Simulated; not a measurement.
# TbTaO4: the cost of one run

Program: an electronic-structure code. Level of theory: DFT PBE, scalar-relativistic, plane waves, PAW; 4f electrons in the core of a trivalent norm-conserving potential. These are calculated values, not measurements.

## (1) The structure to begin with

Symmetry: P4/mmm, No. 123, tetragonal system. Conventional cell: a = 3.567 Å, b = 3.567 Å, c = 5.932 Å, α = 90.00°, β = 90.00°, γ = 90.00°. Tb (site symmetry 4/mmm) is surrounded by 8 O at 2.53 Å. Ta (site symmetry 4/mmm) is surrounded by 8 O at 2.13 Å. Around O (site symmetry 2mm) lie 2 Ta at 2.13 Å and 2 Tb at 2.53 Å.

Coordinates:

```cif
data_structure
_symmetry_space_group_name_H-M 'P4/mmm'
_symmetry_Int_Tables_number 123
_cell_length_a 3.5666
_cell_length_b 3.5666
_cell_length_c 5.9324
_cell_angle_alpha 90.000
_cell_angle_beta 90.000
_cell_angle_gamma 90.000
_cell_volume 75.46
loop_
_atom_site_label
_atom_site_type_symbol
_atom_site_symmetry_multiplicity
_atom_site_Wyckoff_symbol
_atom_site_fract_x
_atom_site_fract_y
_atom_site_fract_z
_atom_site_occupancy
Tb1 Tb 1 a 0.00000 0.00000 0.00000 1
Ta1 Ta 1 d 0.50000 0.50000 0.50000 1
O1 O 4 i 0.50000 0.00000 0.69755 1
```

The cell is invented: species swapped into a database cell of TlBiF4 (P4/mmm, No. 123), with Tb on the Tl sites, Ta on the Bi sites and O on the F sites. The dimensions are guesses.

## (2) A first look at the guess

File input.yaml:

```yaml
crystal:
  lattice:
    - [3.56655544, 0.0, 0.0]
    - [0.0, 3.56655544, 0.0]
    - [0.0, 0.0, 5.93237725]
  atoms:
    - { symbol: Tb, position: [0.0, 0.0, 0.0] }
    - { symbol: Ta, position: [0.5, 0.5, 0.5] }
    - { symbol: O, position: [0.5, 0.0, 0.69755012] }
    - { symbol: O, position: [0.0, 0.5, 0.30244988] }
    - { symbol: O, position: [0.5, 0.0, 0.30244988] }
    - { symbol: O, position: [0.0, 0.5, 0.69755012] }
basis:
  ecutwfc: 690
kpoints:
  mp_grid: { grid: [6, 6, 4] }
hamiltonian:
  xc: pbe
  pseudopotentials:
    kind: paw
    paw: { Tb: "pseudopotentials/pbe/nc/lanthanide_3plus/Tb.nc.paw" }
scf:
  occupations: { method: gaussian, width: 0.1 }
  lower_state_search: "off"
output:
  forces: true
  stress: true
  eigenvalues: true
```

Started as:

```sh
> dft run input.yaml --threads 1 --pin off --max-ram 2560MiB --backend cpu --events-out ev --progress --plain --runs-dir out
```

Q: Estimate wall time and peak memory on 1 thread of Intel Xeon at 2.50GHz (Skylake/Cascade Lake), shared host.

About 24 s, with a peak of 0.43 GiB.
